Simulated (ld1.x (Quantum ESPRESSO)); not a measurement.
**A TM potential for Hf, from input to tests**

Do these settings give a usable potential? It is generated, then checked for transferability, scattering, ghosts and hardness.

The numbers are computed with ld1.x (Quantum ESPRESSO) 7.5 (PBEsol, scalar-relativistic, spin-unpolarised reference atom).

## 1. Settings

Typed settings, in words:

```json
{
 "element": "hafnium (Hf, Z = 72)",
 "type": "norm-conserving Troullier–Martins (Kleinman–Bylander form)",
 "frozen core": "[Xe]",
 "valence charge": "18",
 "reference configuration": "4f14 5d2 6s1 6p0 (charge +1)",
 "partial waves": "6s (bound): rc 3.00 bohr; 6p (bound, empty): rc 2.60 bohr; 5d (bound): rc 1.75 bohr; 4f (bound): rc 0.80 bohr",
 "local potential": "all-electron potential smoothed inside 1.05 bohr (lloc = -1)",
 "core correction": "Bessel-smoothed model core inside 0.40 bohr"
}
```

The outer shells as boxes (Hund's rule for the drawing; the calculation is spin-unpolarised):

```
[Xe] core
4f [↑↓][↑↓][↑↓][↑↓][↑↓][↑↓][↑↓]
5d [↑ ][↑ ][  ][  ][  ]
6s [↑ ]
6p [  ][  ][  ]
```

An earlier all-electron run gives the scale for the radii.

All-electron outer shells of the reference configuration (PBEsol, scalar-relativistic, ld1.x):

```csv
shell,level (eV),outermost node (bohr),outermost maximum (bohr)
5s,-73.99,0.55,1.01
5p,-42.55,0.60,1.16
4f,-23.81,–,0.45
6s,-11.01,1.36,2.78
5d,-9.25,0.67,1.67
6p,-6.33,1.64,3.62
```

## 2. The generation run

Contents of Hf.in:

```
 &input
   title='Hf', zed=72., rel=1, dft='PBESOL', iswitch=3,
   config='[Xe] 4f14 5d2 6s1 6p0',
   nld=4, rlderiv=3.25, eminld=-4.0, emaxld=5.0, deld=0.02
 /
 &inputp
   pseudotype=2, tm=.true., lloc=-1, rcloc=1.05,
   nlcc=.true., new_core_ps=.true., rcore=0.40,
   file_pseudopw='Hf.UPF', file_wfcaegen='ae.wfc', file_wfcncgen='nc.wfc', file_beta='beta', file_chi='chi'
 /
4
6S  1  0   1.00   0.00  3.00  3.00  0.0
6P  2  1   0.00   0.00  2.60  2.60  0.0
5D  3  2   2.00   0.00  1.75  1.75  0.0
4F  4  3  14.00   0.00  0.80  0.80  0.0
 &test
   configts(1)='4f14 5d2 6s1 6p0'
 /
```

On the command line:

```
ld1.x < Hf.in > Hf.out
```

The output, Hf.out (without the banner and most projector matrices):

```text
     Program LD1 v.7.5
     --------------------------- All-electron run ----------------------------

     Hf
     scalar relativistic calculation

     atomic number is 72.00
     dft =PBESOL   lsd =0 sic =0 latt =0  beta=0.20 tr2=1.0E-14
     Exchange-correlation= PBESOL
                           (   1   4  10   8   0   0   0)
     mesh =1271 r(mesh) =  99.31870 a.u. xmin = -7.00 dx = 0.01250
     1 Ry =  13.60569312 eV, c = 137.03599908

     n l     nl                  e(Ry)          e(Ha)          e(eV)
     1 0     1S 1( 2.00)     -4797.3086     -2398.6543    -65270.7090
     2 0     2S 1( 2.00)      -820.8738      -410.4369    -11168.5566
     2 1     2P 1( 6.00)      -720.8869      -360.4434     -9808.1657
     3 0     3S 1( 2.00)      -187.4160       -93.7080     -2549.9244
     3 1     3P 1( 6.00)      -157.5514       -78.7757     -2143.5960
     4 0     4S 1( 2.00)       -38.1431       -19.0715      -518.9629
     4 1     4P 1( 6.00)       -28.3454       -14.1727      -385.6585
     3 2     3D 1(10.00)      -122.2019       -61.1009     -1662.6410
     5 0     5S 1( 2.00)        -5.4384        -2.7192       -73.9936
     5 1     5P 1( 6.00)        -3.1275        -1.5638       -42.5524
     4 2     4D 1(10.00)       -15.6896        -7.8448      -213.4681
     4 3     4F 1(14.00)        -1.7503        -0.8751       -23.8135
     5 2     5D 1( 2.00)        -0.6798        -0.3399        -9.2486
     6 0     6S 1( 1.00)        -0.8090        -0.4045       -11.0068
     6 1     6P 1( 0.00)        -0.4654        -0.2327        -6.3326

     final scf error:  5.8E-15 reached in  31 iterations

     Etot =  -30146.738930 Ry,  -15073.369465 Ha, -410167.278537 eV

     Ekin =   33033.360305 Ry,   16516.680152 Ha,  449441.763127 eV
     Encl =  -74349.679366 Ry,  -37174.839683 Ha,-1011578.921251 eV
     Eh   =   11775.283381 Ry,    5887.641690 Ha,  160210.892116 eV
     Exc  =    -605.703249 Ry,    -302.851624 Ha,   -8241.012529 eV

     normalization and overlap integrals

     s(1S/1S) =  1.000000  <r> =   0.0190  <r2> =    0.0005  r(max) =   0.0120
     s(2S/2S) =  1.000000  <r> =   0.0804  <r2> =    0.0076  r(max) =   0.0679
     s(2P/2P) =  1.000000  <r> =   0.0717  <r2> =    0.0063  r(max) =   0.0556
     s(3S/3S) =  1.000000  <r> =   0.2087  <r2> =    0.0498  r(max) =   0.1917
     s(3P/3P) =  1.000000  <r> =   0.2086  <r2> =    0.0504  r(max) =   0.1893
     s(4S/4S) =  1.000000  <r> =   0.4683  <r2> =    0.2477  r(max) =   0.4375
     s(4P/4P) =  1.000000  <r> =   0.4978  <r2> =    0.2820  r(max) =   0.4599
     s(3D/3D) =  1.000000  <r> =   0.1890  <r2> =    0.0419  r(max) =   0.1550
     s(5S/5S) =  1.000000  <r> =   1.1349  <r2> =    1.4498  r(max) =   1.0109
     s(5P/5P) =  1.000000  <r> =   1.3415  <r2> =    2.0471  r(max) =   1.1599
     s(4D/4D) =  1.000000  <r> =   0.5353  <r2> =    0.3325  r(max) =   0.4716
     s(4F/4F) =  1.000000  <r> =   0.6772  <r2> =    0.5948  r(max) =   0.4542
     s(5D/5D) =  1.000000  <r> =   2.2699  <r2> =    6.2071  r(max) =   1.6667
     s(6S/6S) =  1.000000  <r> =   3.1874  <r2> =   11.4468  r(max) =   2.7825
     s(6P/6P) =  1.000000  <r> =   4.1829  <r2> =   19.7950  r(max) =   3.6177

     ------------------------ End of All-electron run ------------------------

     --------------------- Generating NC pseudopotential ---------------------

      Generating local potential from pseudized AE potential:
      Matching radius rcloc =   1.0500

      Local pseudo, rcloc= 1.050 Estimated cut-off energy=    22.36 Ry

      Computing core charge for nlcc:

       r > 0.40 : true rho core
      Core charge pseudized with two Bessel functions
      Integrated core pseudo-charge :  29.41

      Wfc   6S  rcut= 2.999  Using Troullier-Martins method

      Wfc   6P  rcut= 2.581  Using Troullier-Martins method

      Wfc   5D  rcut= 1.730  Using Troullier-Martins method

      Wfc   4F  rcut= 0.797  Using Troullier-Martins method

     ------------------- End of pseudopotential generation -------------------

     [... the all-electron block is printed once more ...]


     Computing logarithmic derivative in   3.25308
     Computing logarithmic derivative in   3.25308
     Computing the partial wave expansion
     R is outside the sphere for l=    0 j= 0.00
     R is outside the sphere for l=    1 j= 0.00
     R is outside the sphere for l=    2 j= 0.00
     R is outside the sphere for l=    3 j= 0.00

     ---------------------- Testing the pseudopotential ----------------------

     Hf
     scalar relativistic calculation

     atomic number is 72.00   valence charge is 18.00
     dft =PBESOL   lsd =0 sic =0 latt =0  beta=0.20 tr2=1.0E-14
     mesh =1271 r(mesh) =  99.31870 xmin = -7.00 dx = 0.01250

     n l     nl             e AE (Ry)        e PS (Ry)    De AE-PS (Ry)
     4 3     4F   1(14.00)       -1.75026       -1.75008       -0.00018
     3 2     5D   1( 2.00)       -0.67976       -0.67975       -0.00001
     1 0     6S   1( 1.00)       -0.80898       -0.80898        0.00000
     2 1     6P   1( 0.00)       -0.46543       -0.46543       -0.00000

     eps = 6.6E-16  iter =  6

     Etot =  -30146.738930 Ry,  -15073.369465 Ha, -410167.278537 eV
     Etotps =  -422.557311 Ry,    -211.278656 Ha,   -5749.185107 eV

     Ekin =     760.326252 Ry,     380.163126 Ha,   10344.765659 eV
     Encl =    -955.189649 Ry,    -477.594824 Ha,  -12996.017234 eV
     Ehrt =     307.448531 Ry,     153.724266 Ha,    4183.050365 eV
     Ecxc =    -154.760305 Ry,     -77.380152 Ha,   -2105.621216 eV
     (Ecc =     -92.615746 Ry,     -46.307873 Ha,   -1260.101413 eV)
     Epseu=    -380.382141 Ry,    -190.191071 Ha,   -5175.362682 eV

     ---------------------- End of pseudopotential test ----------------------
```

It took 1.8 s on 1 thread of Neoverse-V2, shared host. (Generation and the later configuration tests together.)

Partial waves on a coarse radial grid (AE all-electron, PS pseudo):

```
r (bohr)    5d AE   5d PS    6s AE   6s PS
   0.150   0.1646  0.0032  -0.1313  0.0135
   0.300  -0.1949  0.0241   0.1391  0.0279
   0.450  -0.2766  0.0753   0.1354  0.0439
   0.600  -0.1027  0.1596  -0.0935  0.0626
   0.750   0.1297  0.2696  -0.2646  0.0848
   0.900   0.3334  0.3898  -0.3106  0.1119
   1.050   0.4862  0.5022  -0.2575  0.1449
   1.200   0.5899  0.5923  -0.1465  0.1847
   1.350   0.6535  0.6534  -0.0113  0.2318
   1.500   0.6866  0.6865   0.1261  0.2860
   1.650   0.6974  0.6974   0.2527  0.3458
   1.800   0.6924  0.6924   0.3622  0.4086
   1.950   0.6765  0.6765   0.4521  0.4705
   2.100   0.6534  0.6534   0.5227  0.5272
   2.250   0.6257  0.6257   0.5752  0.5748
   2.400   0.5952  0.5952   0.6115  0.6104
   2.550   0.5632  0.5632   0.6339  0.6333
   2.700   0.5306  0.5306   0.6441  0.6440
   2.850   0.4981  0.4981   0.6445  0.6445
   3.000   0.4660  0.4660   0.6366  0.6366
   3.150   0.4347  0.4347   0.6220  0.6220
   3.300   0.4044  0.4044   0.6022  0.6022
   3.450   0.3752  0.3752   0.5783  0.5783
   3.600   0.3472  0.3472   0.5515  0.5515
   3.750   0.3206  0.3206   0.5227  0.5227
   3.900   0.2955  0.2955   0.4926  0.4926
```

[end of part 1 of 2]
